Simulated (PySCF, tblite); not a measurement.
# C₇H₁₃NO: geometry, infrared bands and NMR shifts

Wanted: the infrared bands and NMR shifts of C₇H₁₃NO (`CC(=O)NCC1CCC1`), by calculation.

Programs: tblite 0.8.0 and PySCF 2.14.0, with density-fitted response routines of our own. Each step states its level of theory. These are calculated values for one molecule in the gas phase, unless marked as measured. Atoms count from 0, in the outputs and in this text.

## 1. Starting geometry

22 atoms, charge 0, multiplicity 1; geometry from: force field or distance geometry start.

Bonds of the start (Å): C0–C1 1.49, C1–O2 1.27, C1–N3 1.43, N3–C4 1.46, C4–C5 1.51, C5–C6 1.51, C6–C7 1.53, C7–C8 1.52, C8–C5 1.50, C0–H9 1.11, C0–H10 1.12, C0–H11 1.08, N3–H12 1.03, C4–H13 1.13, C4–H14 1.09, C5–H15 1.12, C6–H16 1.10, C6–H17 1.11, C7–H18 1.10, C7–H19 1.11, C8–H20 1.12, C8–H21 1.11.

## 2. Optimising the geometry with GFN2-xTB

Job settings and geometry (Å):

```
{"job": {"kind": "relax", "xc": "GFN2-xTB", "basis": "xTB"}, "charge": 0, "multiplicity": 1}
C      3.440900     0.442800     0.119600
C      2.121400    -0.183700     0.407600
O      1.853400    -0.457800     1.618600
N      1.224500    -0.471800    -0.670600
C     -0.032700    -1.101700    -0.275000
C     -0.848700    -0.239100     0.664600
C     -1.212000     1.112200     0.093200
C     -2.668100     0.684800    -0.079700
C     -2.294200    -0.641700     0.551300
H      3.392200     1.548000     0.051300
H      4.089900     0.250900     1.010500
H      3.878700    -0.074500    -0.726600
H      1.469600    -0.250400    -1.643700
H     -0.674200    -1.216000    -1.201600
H      0.114800    -2.087000     0.179300
H     -0.492200    -0.225300     1.729800
H     -1.087000     1.987400     0.745500
H     -0.714800     1.257100    -0.886800
H     -3.370600     1.292900     0.505500
H     -2.906100     0.650800    -1.159400
H     -2.810800    -0.801000     1.536500
H     -2.484400    -1.457600    -0.174000
```

Launch:

```console
OMP_NUM_THREADS=1 python probes_run.py task.json out
```

One launch serves the whole session: the jobs run in the order shown.

The program printed:

```text
step      E/eV     max force
  0    -777.60234    3.841
  1    -777.94909    3.165
  2    -778.07703    1.179
  3    -778.17582    1.046
  4    -778.25013    0.776
  5    -778.28058    0.551
  6    -778.31837    0.623
  7    -778.33311    0.362
  8    -778.34533    0.241
  9    -778.35669    0.317
 10    -778.37063    0.327
 11    -778.38455    0.257
 12    -778.39750    0.224
 13    -778.40699    0.272
 14    -778.41295    0.240
 15    -778.41709    0.132
 16    -778.42040    0.129
 17    -778.42303    0.127
 18    -778.42505    0.120
 19    -778.42655    0.088
 20    -778.42765    0.068
 21    -778.42849    0.066
 22    -778.42914    0.054
 23    -778.42973    0.053
 24    -778.43037    0.064
 25    -778.43110    0.070
 26    -778.43188    0.071
 27    -778.43271    0.054
 28    -778.43361    0.065
 29    -778.43460    0.074
 30    -778.43567    0.077
 31    -778.43675    0.071
 32    -778.43783    0.073
 33    -778.43894    0.075
 34    -778.43995    0.071
 35    -778.44085    0.066
 36    -778.44172    0.069
 37    -778.44269    0.076
 38    -778.44388    0.089
 39    -778.44527    0.090
 40    -778.44673    0.092
 41    -778.44817    0.107
 42    -778.44953    0.092
 43    -778.45084    0.111
 44    -778.45171    0.126
 45    -778.45356    0.119
 46    -778.45525    0.153
 47    -778.45754    0.145
 48    -778.45924    0.119
 49    -778.46135    0.108
 50    -778.46296    0.112
 51    -778.46149    0.513
 52    -778.46522    0.128
 53    -778.46621    0.102
 54    -778.46957    0.129
 55    -778.47033    0.089
 56    -778.47211    0.068
 57    -778.47289    0.059
 58    -778.47356    0.052
 59    -778.47422    0.048
 60    -778.47481    0.058
 61    -778.47528    0.054
 62    -778.47581    0.090
 63    -778.47641    0.090
 64    -778.47727    0.093
 65    -778.47767    0.059
 66    -778.47831    0.057
 67    -778.47882    0.051
 68    -778.47928    0.091
 69    -778.47995    0.065
 70    -778.48071    0.066
 71    -778.48183    0.077
 72    -778.48232    0.050
 73    -778.48278    0.150
 74    -778.48313    0.036
 75    -778.48348    0.034
 76    -778.48415    0.102
 77    -778.48452    0.051
 78    -778.48509    0.036
 79    -778.48546    0.042
 80    -778.48567    0.048
 81    -778.48603    0.043
 82    -778.48657    0.041
 83    -778.48714    0.051
 84    -778.48771    0.055
 85    -778.48842    0.059
 86    -778.48919    0.079
 87    -778.48973    0.096
 88    -778.49036    0.119
 89    -778.49094    0.043
 90    -778.49153    0.046
 91    -778.49195    0.060
 92    -778.49242    0.041
 93    -778.49276    0.070
 94    -778.49306    0.047
 95    -778.49334    0.078
 96    -778.49361    0.065
 97    -778.49392    0.056
 98    -778.49418    0.060
 99    -778.49442    0.063
100    -778.49468    0.068
101    -778.49499    0.068
102    -778.49534    0.067
103    -778.49574    0.074
104    -778.49618    0.074
105    -778.49667    0.092
106    -778.49722    0.082
107    -778.49782    0.078
108    -778.49835    0.075
109    -778.49885    0.057
110    -778.49932    0.060
111    -778.49981    0.053
112    -778.50028    0.055
113    -778.50056    0.036
114    -778.50074    0.026
115    -778.50090    0.021
116    -778.50108    0.022
117    -778.50120    0.021
118    -778.50126    0.017
119    -778.50129    0.012
120    -778.50133    0.012
121    -778.50135    0.025
122    -778.50137    0.014
123    -778.50139    0.013
124    -778.50145    0.017
125    -778.50148    0.019
126    -778.50155    0.020
127    -778.50163    0.022
128    -778.50176    0.031
129    -778.50194    0.034
130    -778.50220    0.034
131    -778.50249    0.038
132    -778.50281    0.039
133    -778.50320    0.046
134    -778.50367    0.066
135    -778.50394    0.093
136    -778.50442    0.063
137    -778.50472    0.036
138    -778.50506    0.061
139    -778.50526    0.037
140    -778.50567    0.040
141    -778.50584    0.034
142    -778.50595    0.034
143    -778.50606    0.023
144    -778.50617    0.022
145    -778.50625    0.020
146    -778.50633    0.017
147    -778.50641    0.016
148    -778.50648    0.015
149    -778.50654    0.017
150    -778.50658    0.016
151    -778.50663    0.012
152    -778.50667    0.013
153    -778.50671    0.012
154    -778.50675    0.013
155    -778.50678    0.010
156    -778.50679    0.006
```

Step by step: (not every step is listed)

| step | energy from step 0 (eV) | largest force (eV/Å) |
| --- | --- | --- |
| 0 | 0.0000 | 3.8405 |
| 1 | -0.3467 | 3.1651 |
| 2 | -0.4747 | 1.1788 |
| 3 | -0.5735 | 1.0462 |
| 4 | -0.6478 | 0.7764 |
| 5 | -0.6782 | 0.5510 |
| 6 | -0.7160 | 0.6234 |
| 7 | -0.7308 | 0.3616 |
| 8 | -0.7430 | 0.2405 |
| 22 | -0.8268 | 0.0545 |
| 36 | -0.8394 | 0.0693 |
| 50 | -0.8606 | 0.1115 |
| 64 | -0.8749 | 0.0930 |
| 78 | -0.8827 | 0.0364 |
| 92 | -0.8901 | 0.0411 |
| 106 | -0.8949 | 0.0816 |
| 120 | -0.8990 | 0.0121 |
| 134 | -0.9013 | 0.0659 |
| 148 | -0.9041 | 0.0149 |
| 151 | -0.9043 | 0.0124 |
| 152 | -0.9043 | 0.0135 |
| 153 | -0.9044 | 0.0123 |
| 154 | -0.9044 | 0.0132 |
| 155 | -0.9044 | 0.0100 |
| 156 | -0.9044 | 0.0060 |

Distances of close pairs at the start and the end, largest changes first:

| bond | before (Å) | after (Å) | change (Å) |
| --- | --- | --- | --- |
| C1–N3 | 1.432 | 1.355 | -0.077 |
| C1–O2 | 1.270 | 1.211 | -0.059 |
| C4–H13 | 1.133 | 1.096 | -0.037 |
| C8–H20 | 1.124 | 1.087 | -0.037 |
| C5–C8 | 1.505 | 1.539 | +0.034 |
| C0–H10 | 1.119 | 1.086 | -0.033 |
| C5–H15 | 1.123 | 1.091 | -0.032 |
| C5–C6 | 1.511 | 1.541 | +0.029 |

The final coordinates are the input of the step that follows.

## 3. Vibrational analysis with GFN2-xTB

Job settings and geometry (Å):

```
{"job": {"kind": "ir", "xc": "GFN2-xTB", "basis": "xTB"}, "charge": 0, "multiplicity": 1}
C      3.642223     0.269355     0.249566
C      2.435440    -0.624108     0.459112
O      2.426852    -1.576429     1.207665
N      1.366452    -0.269842    -0.293534
C      0.083690    -0.927112    -0.189676
C     -0.958953    -0.036004     0.474346
C     -1.511749     1.131256    -0.366115
C     -2.941225     0.684663    -0.024038
C     -2.381335    -0.615478     0.573352
H      3.411086     1.288171     0.553364
H      4.468871    -0.102274     0.847267
H      3.928966     0.272097    -0.799494
H      1.406192     0.573428    -0.843412
H     -0.255989    -1.220051    -1.189516
H      0.243798    -1.825702     0.411415
H     -0.577826     0.294775     1.442070
H     -1.234831     2.131438    -0.038631
H     -1.281612     1.029957    -1.425867
H     -3.418391     1.321687     0.717482
H     -3.615303     0.565891    -0.869627
H     -2.722607    -0.867856     1.574234
H     -2.524161    -1.478477    -0.073951
```

The program printed:

```text
mode    cm-1     km/mol
  1      32.6      5.46
  2      53.8      2.35
  3      67.3      2.80
  4      76.5      0.45
  5      88.2      3.37
  6     221.6      4.58
  7     257.5      2.36
  8     321.8      0.75
  9     417.7      1.49
 10     456.2     64.36
 11     477.8     47.15
 12     585.1      1.17
 13     618.8      3.19
 14     689.5     10.12
 15     803.9      0.78
 16     818.0      0.37
 17     872.7      6.03
 18     910.8      2.52
 19     962.2      8.75
 20     985.7      8.12
 21     997.1      1.13
 22    1001.3     24.42
 23    1038.3      0.08
 24    1039.8      0.05
 25    1093.3     10.92
 26    1119.4      5.69
 27    1130.9      4.61
 28    1148.9      4.56
 29    1181.8      2.26
 30    1191.4      1.29
 31    1205.4     14.99
 32    1229.7     77.50
 33    1240.9      7.64
 34    1251.3      7.51
 35    1255.9      4.79
 36    1266.1      2.82
 37    1302.5      4.59
 38    1346.5      1.49
 39    1371.1     22.17
 40    1427.2    262.44
 41    1448.8      3.14
 42    1460.7      4.53
 43    1472.6      9.28
 44    1474.5      0.20
 45    1476.5      0.08
 46    1495.5      0.23
 47    1754.4    507.92
 48    2922.9     39.83
 49    2971.1     21.89
 50    2982.0      6.23
 51    2993.2     18.63
 52    3004.2      4.27
 53    3009.2     37.44
 54    3018.4     76.29
 55    3021.3     72.11
 56    3025.8     11.20
 57    3026.1     79.31
 58    3031.2     15.25
 59    3069.7      8.82
 60    3459.8      3.39
```

Which atoms move in the most intense modes:

| cm⁻¹ | km/mol | atoms |
| --- | --- | --- |
| 456 | 64.4 | H12 45 %, C1 13 % |
| 478 | 47.1 | N3 27 %, H12 23 % |
| 1230 | 77.5 | H15 17 %, C1 15 %, H14 11 %, H12 11 % |
| 1427 | 262.4 | N3 39 %, H12 24 %, C1 21 % |
| 1754 | 507.9 | C1 64 %, O2 33 % |
| 3018 | 76.3 | H19 61 %, H21 10 % |
| 3021 | 72.1 | H21 43 %, H18 25 %, H20 20 % |
| 3026 | 79.3 | H20 45 %, H18 32 %, H9 11 % |

## 4. NMR shieldings: PBE0/pcSseg-1

Same as in step 3 but for these lines:

```diff
@@ -1,2 +1,2 @@
-{"job": {"kind": "ir", "xc": "GFN2-xTB", "basis": "xTB"}, "charge": 0, "multiplicity": 1}
+{"job": {"kind": "nmr", "xc": "PBE0", "basis": "pcSseg-1"}, "charge": 0, "multiplicity": 1}
 C      3.642223     0.269355     0.249566
```

With the program's defaults for keys left out, this is: GIAO PBE0/pcSseg-1 NMR shielding, non-relativistic, gas phase.

The program printed:

```text
coarse grid: 17816 points
cycle   1  E = -403.7958038043  dE =  1.321e+00  |g| = 8.747e-01  |ddm| = 4.111e+00
cycle   2  E = -403.3312281447  dE =  4.646e-01  |g| = 1.762e+00  |ddm| = 2.542e+00
cycle   3  E = -403.9455492893  dE = -6.143e-01  |g| = 2.266e-01  |ddm| = 1.963e+00
cycle   4  E = -403.9561078997  dE = -1.056e-02  |g| = 7.819e-02  |ddm| = 2.253e-01
cycle   5  E = -403.9573364617  dE = -1.229e-03  |g| = 1.999e-02  |ddm| = 6.428e-02
cycle   6  E = -403.9574200867  dE = -8.363e-05  |g| = 5.789e-03  |ddm| = 1.769e-02
cycle   7  E = -403.9574269270  dE = -6.840e-06  |g| = 1.360e-03  |ddm| = 4.713e-03
final grid: 170496 points
cycle   8  E = -404.0215311764  dE = -4.283e-05  |g| = 1.424e-02  |ddm| = 3.798e-02
cycle   9  E = -404.0214482599  dE =  8.292e-05  |g| = 2.510e-02  |ddm| = 2.914e-02
cycle  10  E = -404.0215726312  dE = -1.244e-04  |g| = 3.420e-03  |ddm| = 2.013e-02
cycle  11  E = -404.0215750779  dE = -2.447e-06  |g| = 2.970e-04  |ddm| = 2.862e-03
cycle  12  E = -404.0215750938  dE = -1.596e-08  |g| = 1.445e-04  |ddm| = 4.169e-04
cycle  13  E = -404.0215750986  dE = -4.732e-09  |g| = 2.588e-05  |ddm| = 1.359e-04
cycle  14  E = -404.0215750987  dE = -1.348e-10  |g| = 9.069e-06  |ddm| = 2.803e-05
converged SCF energy = -404.0215750987

GIAO shielding tensors (ppm)
atom      isotropic    diamagn.    paramagn.     s11        s22        s33       span
  0 C      162.713     250.151     -87.438    135.188    157.439    195.512     60.324
  1 C       19.014     245.207    -226.193    -72.557     32.727     96.873    169.430
  2 O      -84.949     402.570    -487.519   -407.737   -188.057    340.946    748.683
  3 N      136.671     331.921    -195.250     29.396    161.692    218.925    189.529
  4 C      137.786     247.299    -109.512    107.148    142.984    163.227     56.078
  5 C      150.463     246.201     -95.738    135.270    151.551    164.568     29.297
  6 C      159.866     249.279     -89.413    144.349    154.370    180.879     36.529
  7 C      169.953     254.154     -84.201    159.831    166.855    183.172     23.341
  8 C      162.807     251.152     -88.345    148.685    156.677    183.058     34.374
  9 H       29.885      29.982      -0.098     25.947     29.718     33.989      8.042
 10 H       29.973      26.189       3.785     25.965     28.110     35.845      9.880
 11 H       29.820      28.074       1.746     25.903     29.246     34.311      8.407
 12 H       27.085      38.653     -11.568     20.998     28.329     31.927     10.929
 13 H       29.348      32.867      -3.519     24.062     29.869     34.114     10.052
 14 H       27.228      32.925      -5.697     22.618     27.620     31.446      8.828
 15 H       29.459      34.174      -4.715     26.028     30.279     32.070      6.042
 16 H       29.531      32.129      -2.598     25.778     27.764     35.052      9.274
 17 H       30.175      32.906      -2.731     26.737     29.888     33.899      7.161
 18 H       29.675      30.170      -0.495     26.529     27.005     35.490      8.962
 19 H       29.856      29.620       0.235     26.246     26.680     36.641     10.394
 20 H       29.613      30.682      -1.070     25.933     26.949     35.956     10.023
 21 H       30.052      31.557      -1.505     26.774     29.009     34.375      7.601
```

Run time: 40 s. Hardware: 1 thread of Intel Xeon 6975P-C, shared host; peak memory 1.1 GiB.

The references, computed at this level on geometries of the same kind, shield at (ppm): 1H TMS 31.72, 13C TMS 186.9, 15N NH3 267.7, 17O H2O 336.1. Their shielding less the atom's gives the shift. The references are single molecules in the gas phase, so shifts against H2O, NH3 or PH3 are not on the usual liquid scales. Atoms listed in one row are averaged.

| atoms | environment | σ (ppm) | δ (ppm) | δ scaled to CDCl3 |
| --- | --- | --- | --- | --- |
| C1 | amide carbonyl carbon | 19.0 | 167.9 | 162.0 |
| C4 | sp3 CH2 bonded to N | 137.8 | 49.1 | 46.0 |
| C5 | sp3 CH in a ring | 150.5 | 36.5 | 33.7 |
| C6, C8 | sp3 CH2 in a ring | 161.3 | 25.6 | 23.1 |
| C0 | methyl carbon α to a carbonyl | 162.7 | 24.2 | 21.7 |
| C7 | sp3 CH2 in a ring | 170.0 | 17.0 | 14.6 |
| H12 | hydrogen on an amide-type nitrogen | 27.08 | 4.63 | – |
| H13, H14 | hydrogen on an sp3 CH2 bonded to N | 28.29 | 3.43 | 3.34 |
| H15 | hydrogen on an sp3 CH in a ring | 29.46 | 2.26 | 2.23 |
| H16, H20 | hydrogen on an sp3 CH2 in a ring | 29.57 | 2.15 | 2.13 |
| H18 | hydrogen on an sp3 CH2 in a ring | 29.67 | 2.04 | 2.03 |
| H19 | hydrogen on an sp3 CH2 in a ring | 29.86 | 1.86 | 1.86 |
| H9, H10, H11 | hydrogen on a methyl carbon α to a carbonyl | 29.89 | 1.82 | 1.83 |
| H17, H21 | hydrogen on an sp3 CH2 in a ring | 30.11 | 1.60 | 1.62 |
| O2 | amide-type carbonyl oxygen | -84.9 | 421.0 | – |
| N3 | amide-type nitrogen | 136.7 | 131.1 | – |

The scaled column applies a straight-line fit of computed shieldings to shifts measured in CDCl3 (root-mean-square error 0.16 ppm for H, 1.9 ppm for C).

The run also stored atomic charges by several schemes (e):

| atoms | Mulliken | IAO | Hirshfeld | ESP fit |
| --- | --- | --- | --- | --- |
| C0 | -0.27 | -0.48 | -0.13 | -0.63 |
| C1 | 0.36 | 0.44 | 0.17 | 0.78 |
| O2 | -0.44 | -0.51 | -0.29 | -0.57 |
| N3 | -0.52 | -0.35 | -0.11 | -0.56 |
| C4 | 0.10 | -0.16 | -0.02 | -0.23 |
| C5 | -0.37 | -0.11 | -0.03 | 0.24 |
| C6, C8 | -0.15 | -0.27 | -0.07 | -0.17 |
| C7 | -0.23 | -0.26 | -0.07 | -0.08 |

Mayer bond orders: C0–C1 0.99, C1–O2 1.92, C1–N3 1.15, N3–C4 0.91, C4–C5 1.01, C5–C6 0.99, C6–C7 1.05, C7–C8 1.05, C8–C5 1.00.

Ring of atoms C5, C6, C7, C8: NICS(0) 0.8, NICS(1) -0.1, NICS(1)zz 4.9 ppm.

The fields below are evaluated on a grid from the run's orbitals.

Frontier orbitals at PBE0/pcSseg-1, with the share of their density that lies nearest to each atom:

| orbital | energy (eV) | lies on |
| --- | --- | --- |
| HOMO | -7.15 | O2 47 %; N3 27 % |
| LUMO | 0.91 | C1 29 %; O2 17 %; H9, H12 about 10 % each |

ELF in a plane through or near 7 of the atoms.

Ten even steps from ' ' (0.00) to '@' (0.98):
```
                                                        
                                                        
                                                        
                              ::++::                    
                            ::##@@##..                  
            ::++==          --@@@@%%--                  
          ..==####    ..    ::##@@##==::::..            
          ::**%%##    ==..  ..++--::%%++++--            
      ..++**::--++  ::##--  ::##%%**%%++++++..          
      ++@@@@----%%==**%%++..==++##::++::====..          
      ##@@@@####%%::%%%%++--##==--**##@@++::            
      ++@@@@------==++----==%%++##**--**--              
        ::    ::##%%++  ==**==--++++::++::              
            ::**##**%%  ##@@==  ..==**++..              
            ==##%%@@%%..**@@**    ..--::                
            ..--******  ..##--                          
                ..::..                                  
                                                        
                                                        
                                                        
```
The map spans 14.2 Å across and 9.2 Å up, centred on the molecule. Atoms in the plane (x, y in Å): C0 (-3.6, 0.4), C1 (-2.5, -0.6), O2 (-2.5, -1.7), C5 (0.9, -0.2), C6 (1.6, 1.1), C7 (3.0, 0.5), C8 (2.3, -0.9).

log10 of the density (e/Å³) in the same plane.

Values, 10 rows by 14 columns:
```
-4.0 -4.0 -4.0 -4.0 -4.0 -4.0 -4.0 -4.0 -4.0 -4.0 -4.0 -4.0 -4.0 -4.0
-4.0 -4.0 -4.0 -4.0 -4.0 -4.0 -4.0 -3.1 -2.5 -2.9 -4.0 -4.0 -4.0 -4.0
-4.0 -4.0 -3.2 -2.5 -2.5 -3.3 -3.2 -1.9 -1.0 -1.6 -2.6 -3.2 -4.0 -4.0
-4.0 -3.5 -2.0 -0.8 -1.0 -1.8 -1.9 -1.2  0.2 -0.4 -1.0 -1.9 -3.3 -4.0
-4.0 -2.8 -0.9  0.5 -0.2 -0.7 -0.8 -0.7  0.2  0.1  0.2 -1.3 -2.9 -4.0
-4.0 -2.7 -0.6  0.0  0.3  0.1 -0.3  0.1  0.4  0.1 -0.4 -1.8 -3.2 -4.0
-4.0 -3.5 -1.9 -1.3  0.3 -0.1 -0.6 -0.4 -0.4  0.5 -0.9 -2.5 -4.0 -4.0
-4.0 -4.0 -3.3 -1.4  0.2 -0.2 -0.9 -1.1 -1.6 -0.9 -1.6 -3.0 -4.0 -4.0
-4.0 -4.0 -4.0 -2.6 -1.6 -1.7 -2.4 -2.6 -2.9 -2.5 -2.9 -4.0 -4.0 -4.0
-4.0 -4.0 -4.0 -4.0 -4.0 -4.0 -4.0 -4.0 -4.0 -4.0 -4.0 -4.0 -4.0 -4.0
```
The map spans 14.2 Å across and 9.2 Å up, centred on the molecule. Atoms in the plane (x, y in Å): C0 (-3.6, 0.4), C1 (-2.5, -0.6), O2 (-2.5, -1.7), C5 (0.9, -0.2), C6 (1.6, 1.1), C7 (3.0, 0.5), C8 (2.3, -0.9).

On the surface of density 0.002 e/bohr³ the electrostatic potential runs from -2.08 V near O2 to 1.77 V near H12.

## 5. Summary of results

| quantity | value |
| --- | --- |
| strongest single infrared mode (GFN2-xTB) | 1754 cm⁻¹, 508 km/mol |
| zero-point energy (GFN2-xTB) | 119.6 kcal/mol |
| 13C shifts against TMS (PBE0/pcSseg-1) | 167.9, 49.1, 36.5, 25.6, 24.2, 17.0 ppm |
| 1H shifts against TMS (PBE0/pcSseg-1) | 4.63, 3.43, 2.26, 2.15, 2.04, 1.86, 1.82, 1.60 ppm |
| 17O shifts against H2O (PBE0/pcSseg-1) | 421.0 ppm |
| 15N shifts against NH3 (PBE0/pcSseg-1) | 131.1 ppm |
| surface potential, least and greatest | -2.08 V and 1.77 V |

What this shows: Relaxing lowered the energy by 0.904 eV in 156 steps; the bonded pair that moved most is C1–N3, from 1.432 to 1.355 Å. All 60 modes are real, so the xTB geometry is a minimum. The strongest single mode, at 1754 cm⁻¹, moves mainly C1 and O2. Unscaled tight-binding wavenumbers are off by several per cent, some by more. Its intensities can rank the bands wrongly. The most deshielded carbon is C1 (amide carbonyl carbon), at 167.9 ppm: it is a carbonyl in resonance with an O or N lone pair, the region of acids, esters and amides. At PBE0/pcSseg-1: The widest tensor belongs to O2: span 749 ppm, with a paramagnetic part of -488 ppm.
